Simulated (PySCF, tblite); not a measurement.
# C4H11AsGe: geometry, infrared bands and NMR shifts

Wanted: the infrared bands and NMR shifts of C4H11AsGe (`C=[CH][Ge@@H]([CH3])[AsH]C`), by calculation.

Programs: tblite 0.8.0 and PySCF 2.14.0, with density-fitted response routines of our own. Each step states its level of theory. These are calculated values for one molecule in the gas phase, unless marked as measured. Atoms are numbered from 0 throughout.

## (1) The molecule as given

17 atoms, charge 0, multiplicity 1; geometry from: force field or distance geometry start.

Bonds of the start (Å): C0–C1 1.35, C1–Ge2 1.90, Ge2–C3 1.94, Ge2–As4 2.42, As4–C5 1.97, C0–H6 1.09, C0–H7 1.08, C1–H8 1.09, Ge2–H9 1.57, C3–H10 1.12, C3–H11 1.12, C3–H12 1.09, As4–H13 1.57, C5–H14 1.10, C5–H15 1.10, C5–H16 1.10.

## (2) Relaxing the molecule with GFN2-xTB

Job settings and geometry (Å):

```
{"job": {"kind": "relax", "xc": "GFN2-xTB", "basis": "xTB"}, "charge": 0, "multiplicity": 1}
C      2.089400    -1.721000    -0.296800
C      0.813200    -1.291100    -0.207800
Ge     0.534700     0.400500     0.618800
C      1.453300     1.866400    -0.253900
As    -1.820300     0.940800     0.686600
C     -2.871200    -0.633600     0.126100
H      2.284900    -2.684100    -0.760100
H      2.934900    -1.154700     0.058600
H      0.009300    -1.933300    -0.581500
H      1.028300     0.301600     2.100900
H      2.548800     1.849100    -0.024000
H      1.078400     2.820600     0.205900
H      1.300900     1.856500    -1.331000
H     -2.110400     2.073600    -0.367700
H     -3.640000    -0.803800     0.896400
H     -3.398500    -0.361800    -0.798600
H     -2.242700    -1.513700    -0.081800
```

Run with:

```sh
$ OMP_NUM_THREADS=1 python probes_run.py task.json out
```

The driver reads the jobs from task.json and runs them one after another.

The log of the run:

```text
step      E/eV     max force
  0    -500.12644    2.245
  1    -500.32099    1.757
  2    -500.47593    1.262
  3    -500.60856    0.956
  4    -500.70000    0.580
  5    -500.72665    0.469
  6    -500.75024    0.429
  7    -500.77181    0.383
  8    -500.79346    0.447
  9    -500.80867    0.439
 10    -500.81718    0.289
 11    -500.82221    0.154
 12    -500.82589    0.137
 13    -500.82832    0.153
 14    -500.83021    0.131
 15    -500.83156    0.075
 16    -500.83242    0.068
 17    -500.83312    0.075
 18    -500.83403    0.076
 19    -500.83523    0.092
 20    -500.83641    0.084
 21    -500.83726    0.074
 22    -500.83794    0.076
 23    -500.83874    0.078
 24    -500.83983    0.084
 25    -500.84112    0.086
 26    -500.84242    0.078
 27    -500.84362    0.086
 28    -500.84475    0.086
 29    -500.84579    0.078
 30    -500.84664    0.078
 31    -500.84737    0.078
 32    -500.84805    0.085
 33    -500.84869    0.067
 34    -500.84923    0.055
 35    -500.84962    0.045
 36    -500.84993    0.052
 37    -500.85022    0.045
 38    -500.85054    0.043
 39    -500.85093    0.047
 40    -500.85141    0.050
 41    -500.85204    0.064
 42    -500.85280    0.073
 43    -500.85365    0.090
 44    -500.85461    0.085
 45    -500.85567    0.079
 46    -500.85671    0.072
 47    -500.85771    0.065
 48    -500.85901    0.105
 49    -500.86109    0.152
 50    -500.86395    0.169
 51    -500.86701    0.145
 52    -500.86131    0.310
 53    -500.87138    0.153
 54    -500.87274    0.119
 55    -500.87598    0.184
 56    -500.87907    0.226
 57    -500.88313    0.209
 58    -500.88922    0.203
 59    -500.89700    0.225
 60    -500.90492    0.205
 61    -500.90151    0.474
 62    -500.91304    0.150
 63    -500.91562    0.136
 64    -500.92172    0.184
 65    -500.92439    0.168
 66    -500.93141    0.147
 67    -500.93409    0.120
 68    -500.93625    0.116
 69    -500.93871    0.122
 70    -500.94150    0.163
 71    -500.94213    0.212
 72    -500.94584    0.155
 73    -500.94744    0.098
 74    -500.94913    0.101
 75    -500.95106    0.119
 76    -500.95365    0.113
 77    -500.95591    0.105
 78    -500.95707    0.085
 79    -500.95754    0.084
 80    -500.95813    0.092
 81    -500.95891    0.066
 82    -500.96020    0.062
 83    -500.96106    0.069
 84    -500.96194    0.098
 85    -500.96274    0.114
 86    -500.96362    0.089
 87    -500.96444    0.064
 88    -500.96523    0.086
 89    -500.96580    0.072
 90    -500.96650    0.075
 91    -500.96717    0.068
 92    -500.96876    0.072
 93    -500.96940    0.054
 94    -500.97009    0.051
 95    -500.97048    0.045
 96    -500.97096    0.045
 97    -500.97140    0.050
 98    -500.97175    0.043
 99    -500.97208    0.046
100    -500.97252    0.059
101    -500.97316    0.061
102    -500.97405    0.085
103    -500.97509    0.084
104    -500.97614    0.075
105    -500.97706    0.070
106    -500.97785    0.102
107    -500.97891    0.097
108    -500.98042    0.151
109    -500.98258    0.142
110    -500.98440    0.126
111    -500.98667    0.108
112    -500.98864    0.091
113    -500.98977    0.140
114    -500.99149    0.099
115    -500.99262    0.073
116    -500.99418    0.094
117    -500.99482    0.148
118    -500.99598    0.144
119    -500.99702    0.061
120    -500.99754    0.060
121    -500.99800    0.046
122    -500.99859    0.052
123    -500.99926    0.053
124    -500.99983    0.078
125    -501.00040    0.058
126    -501.00090    0.065
127    -501.00149    0.070
128    -501.00230    0.082
129    -501.00283    0.176
130    -501.00426    0.107
131    -501.00538    0.071
132    -501.00647    0.084
133    -501.00711    0.085
134    -501.00791    0.090
135    -501.00874    0.082
136    -501.00950    0.080
137    -501.01001    0.052
138    -501.01061    0.114
139    -501.01108    0.068
140    -501.01144    0.110
141    -501.01175    0.065
142    -501.01197    0.057
143    -501.01215    0.035
144    -501.01232    0.043
145    -501.01251    0.066
146    -501.01272    0.033
147    -501.01293    0.029
148    -501.01311    0.025
149    -501.01333    0.033
150    -501.01358    0.035
151    -501.01366    0.070
152    -501.01383    0.032
153    -501.01389    0.018
154    -501.01396    0.012
155    -501.01397    0.013
156    -501.01399    0.009
```

Relaxation path: (not every step is listed)

```
step  energy from step 0 (eV)  largest force (eV/Å)
   0                   0.0000                2.2448
   1                  -0.1945                1.7569
   2                  -0.3495                1.2618
   3                  -0.4821                0.9561
   4                  -0.5736                0.5795
   5                  -0.6002                0.4694
   6                  -0.6238                0.4289
   7                  -0.6454                0.3828
   8                  -0.6670                0.4471
  22                  -0.7115                0.0763
  36                  -0.7235                0.0515
  50                  -0.7375                0.1689
  64                  -0.7953                0.1837
  78                  -0.8306                0.0851
  92                  -0.8423                0.0721
 106                  -0.8514                0.1022
 120                  -0.8711                0.0599
 134                  -0.8815                0.0895
 148                  -0.8867                0.0253
 151                  -0.8872                0.0703
 152                  -0.8874                0.0323
 153                  -0.8875                0.0184
 154                  -0.8875                0.0118
 155                  -0.8875                0.0127
 156                  -0.8875                0.0090
```

Close pairs (by a distance rule), those that changed most:

```
   bond  before (Å)  after (Å)  change (Å)
 C1–Ge2       1.903      1.967      +0.064
As4–H13       1.574      1.510      -0.064
 Ge2–C3       1.938      1.986      +0.048
 C3–H11       1.124      1.087      -0.037
 C3–H10       1.119      1.086      -0.034
 Ge2–H9       1.565      1.532      -0.034
  C0–C1       1.350      1.322      -0.028
 C5–H16       1.101      1.088      -0.013
```

The next job starts from the end point, and lists it.

## (3) Infrared spectrum with GFN2-xTB

Job settings and geometry (Å):

```
{"job": {"kind": "ir", "xc": "GFN2-xTB", "basis": "xTB"}, "charge": 0, "multiplicity": 1}
C      1.285101    -2.070439    -0.201424
C      1.052665    -0.869890    -0.703345
Ge     0.422472     0.667532     0.350216
C      1.538044     2.250813    -0.088406
As    -1.942828     1.100441     0.050645
C     -2.525654    -0.728960     0.533897
H      1.605441    -2.907818    -0.805395
H      1.175100    -2.263203     0.855335
H      1.170328    -0.713565    -1.770134
H      0.724888     0.288513     1.803155
H      2.589148     2.058083     0.103742
H      1.230098     3.106497     0.506999
H      1.424419     2.513031    -1.137552
H     -1.818401     0.802593    -1.424748
H     -2.493584    -0.837395     1.617608
H     -3.553561    -0.891635     0.210171
H     -1.890673    -1.492567     0.089328
```

The log of the run:

```text
mode    cm-1     km/mol
  1      28.3      1.15
  2      44.2      0.16
  3      91.4      0.85
  4      97.0      1.17
  5     106.1      0.38
  6     132.4      2.26
  7     142.0      0.18
  8     171.6      0.14
  9     238.5      0.21
 10     281.5      2.49
 11     478.7     11.51
 12     525.2     73.02
 13     558.3     14.25
 14     567.0     30.70
 15     575.8    222.60
 16     634.8     80.39
 17     658.1      3.62
 18     698.0     34.09
 19     772.8    127.36
 20     806.9    137.13
 21     829.5     19.05
 22     893.8     80.80
 23     907.8     24.48
 24     990.6     11.40
 25    1027.7     12.73
 26    1250.2      4.77
 27    1314.2      2.62
 28    1319.6      1.64
 29    1404.2      2.63
 30    1459.3      0.79
 31    1464.6      2.14
 32    1464.9      0.31
 33    1465.2      1.95
 34    1655.8      6.54
 35    1784.0    416.23
 36    1851.7    834.56
 37    2980.3     41.21
 38    2988.7     22.33
 39    2994.0     14.78
 40    3001.5     33.77
 41    3007.7     52.90
 42    3012.1     22.87
 43    3025.2     29.04
 44    3050.2     51.49
 45    3076.2     50.86
```

Which atoms move in the most intense modes:

```
cm⁻¹  km/mol                                  atoms
 525    73.0                      C1 46 %, Ge2 15 %
 576   222.6   H9 33 %, C3 13 %, H13 11 %, Ge2 11 %
 635    80.4             H9 49 %, H13 26 %, C1 10 %
 773   127.4            H11 39 %, H10 33 %, C3 17 %
 807   137.1   H12 35 %, H9 20 %, C3 16 %, H10 16 %
 894    80.8  H13 30 %, H14 29 %, C5 16 %, H16 15 %
1784   416.2                                H9 97 %
1852   834.6                               H13 97 %
```

## (4) Nuclear shieldings: PBE0/pcSseg-1

The job, as its differences from that of step 3:

```diff
@@ -1,2 +1,2 @@
-{"job": {"kind": "ir", "xc": "GFN2-xTB", "basis": "xTB"}, "charge": 0, "multiplicity": 1}
+{"job": {"kind": "nmr", "xc": "PBE0", "basis": "pcSseg-1"}, "charge": 0, "multiplicity": 1}
 C      1.285101    -2.070439    -0.201424
```

With the program's defaults for keys left out, this is: GIAO PBE0/pcSseg-1 NMR shielding, non-relativistic, gas phase.

The log of the run:

```text
coarse grid: 62664 points
cycle   1  E = -4470.6039354187  dE = -1.265e+00  |g| = 1.148e+00  |ddm| = 3.797e+00
cycle   2  E = -4470.5651228641  dE =  3.881e-02  |g| = 1.092e+00  |ddm| = 1.092e+00
cycle   3  E = -4470.7018648824  dE = -1.367e-01  |g| = 1.496e-01  |ddm| = 7.659e-01
cycle   4  E = -4470.7059038259  dE = -4.039e-03  |g| = 3.211e-02  |ddm| = 1.692e-01
cycle   5  E = -4470.7061790484  dE = -2.752e-04  |g| = 8.344e-03  |ddm| = 3.948e-02
cycle   6  E = -4470.7061956108  dE = -1.656e-05  |g| = 1.818e-03  |ddm| = 7.569e-03
cycle   7  E = -4470.7061962831  dE = -6.723e-07  |g| = 7.334e-04  |ddm| = 2.218e-03
final grid: 130040 points
cycle   8  E = -4470.7061634729  dE =  1.972e-07  |g| = 1.206e-03  |ddm| = 2.469e-03
cycle   9  E = -4470.7061626304  dE =  8.425e-07  |g| = 2.156e-03  |ddm| = 2.771e-03
cycle  10  E = -4470.7061638655  dE = -1.235e-06  |g| = 8.520e-05  |ddm| = 1.732e-03
cycle  11  E = -4470.7061638677  dE = -2.124e-09  |g| = 1.174e-05  |ddm| = 1.094e-04
cycle  12  E = -4470.7061638677  dE = -2.638e-11  |g| = 4.113e-06  |ddm| = 1.408e-05
converged SCF energy = -4470.7061638677

GIAO shielding tensors (ppm)
atom      isotropic    diamagn.    paramagn.     s11        s22        s33       span
  0 C       47.451     255.175    -207.724    -75.200     58.326    159.227    234.427
  1 C       39.647     261.243    -221.596    -72.214     26.951    164.205    236.419
  2 Ge    1383.660    2756.622   -1372.962   1317.745   1394.791   1438.444    120.699
  3 C      187.966     250.102     -62.136    180.124    188.865    194.910     14.786
  4 As    1772.054    2877.232   -1105.179   1630.054   1732.830   1953.276    323.223
  5 C      187.019     248.635     -61.617    178.604    188.755    193.696     15.092
  6 H       25.219      29.319      -4.100     21.631     24.332     29.694      8.063
  7 H       25.669      32.675      -7.006     21.095     24.475     31.437     10.342
  8 H       25.243      33.113      -7.871     22.091     24.549     29.087      6.996
  9 H       27.166      31.066      -3.899     21.409     22.256     37.834     16.425
 10 H       31.121      29.356       1.765     25.592     27.824     39.946     14.355
 11 H       31.271      29.203       2.068     25.593     28.718     39.501     13.908
 12 H       31.231      30.266       0.965     26.025     28.888     38.781     12.756
 13 H       29.210      31.179      -1.969     22.655     24.811     40.163     17.509
 14 H       31.173      30.210       0.963     25.869     27.873     39.778     13.908
 15 H       30.711      28.350       2.361     24.272     27.132     40.730     16.457
 16 H       30.261      31.851      -1.590     23.048     30.158     37.579     14.531
```

Wall time 41 s (1 thread of Arm Neoverse V1, shared host); peak memory 0.86 GiB.

The references, computed at this level on geometries of the same kind, shield at (ppm): ¹H TMS 31.72, ¹³C TMS 186.9, ⁷³Ge GeMe4 1331, ⁷⁵As AsH3 1989. Their shielding less the atom's gives the shift. The references are single molecules in the gas phase. Shifts against hydride references such as AlH4− lie on their own scale. Atoms listed in one row are averaged.

```
        atoms                                environment  σ (ppm)  δ (ppm)
           C1                                  alkene CH     39.6    147.3
           C0                       terminal =CH2 carbon     47.5    139.5
           C5                 methyl carbon bonded to As    187.0     -0.1
           C3                 methyl carbon bonded to Ge    188.0     -1.0
           H6         hydrogen on a terminal =CH2 carbon    25.22     6.50
           H8                   hydrogen on an alkene CH    25.24     6.47
           H7         hydrogen on a terminal =CH2 carbon    25.67     6.05
           H9  hydrogen on a germanium bonded to 2 C, As    27.17     4.55
          H13     hydrogen on an arsenic bonded to C, Ge    29.21     2.51
H14, H15, H16   hydrogen on a methyl carbon bonded to As    30.72     1.00
H10, H11, H12   hydrogen on a methyl carbon bonded to Ge    31.21     0.51
          Ge2             germanium bonded to 2 C, As, H     1384      -53
          As4                 arsenic bonded to C, Ge, H     1772      217
```

The run also stored atomic charges by several schemes (e):

```
atoms  Mulliken    IAO  Hirshfeld  ESP fit
   C0     -0.13  -0.29      -0.09    -0.29
   C1     -0.49  -0.38      -0.13    -0.32
  Ge2      0.53   0.58       0.30     0.61
   C3     -0.54  -0.67      -0.21    -0.71
  As4     -0.18   0.12       0.07    -0.27
   C5     -0.43  -0.60      -0.17    -0.06
```

Mayer bond orders: C0–C1 1.95, C1–Ge2 0.87, Ge2–C3 1.02, Ge2–As4 0.95, As4–C5 1.02.

## (5) Results

```
                                                              quantity                                         value
                             strongest single infrared mode (GFN2-xTB)                         1852 cm⁻¹, 835 km/mol
                                          zero-point energy (GFN2-xTB)                                 79.8 kcal/mol
                                ¹³C shifts against TMS (PBE0/pcSseg-1)                  147.3, 139.5, -0.1, -1.0 ppm
¹H shifts against TMS (PBE0/pcSseg-1, means over atoms taken as alike)  6.50, 6.47, 6.05, 4.55, 2.51, 1.00, 0.51 ppm
                             ⁷³Ge shifts against GeMe4 (PBE0/pcSseg-1)                                       -53 ppm
                              ⁷⁵As shifts against AsH3 (PBE0/pcSseg-1)                                       217 ppm
```

In words: The optimisation took 156 steps and gained 0.888 eV; among the close pairs (by a distance rule), C1–Ge2 changed most, from 1.903 to 1.967 Å. All 45 modes are real, so the xTB geometry is a minimum. The strongest single mode, at 1852 cm⁻¹, moves mainly H13. Unscaled tight-binding wavenumbers are off by several per cent, some by more. Its intensities can rank the bands wrongly. C1 (alkene CH) lies farthest downfield among carbon, at 147.3 ppm; as expected for a trigonal carbon in a double bond. At PBE0/pcSseg-1: The widest tensor belongs to As4: span 323 ppm, with a paramagnetic part of -1105 ppm. Spin-orbit coupling is left out, which matters for shieldings and couplings at and beside the heavy atoms.
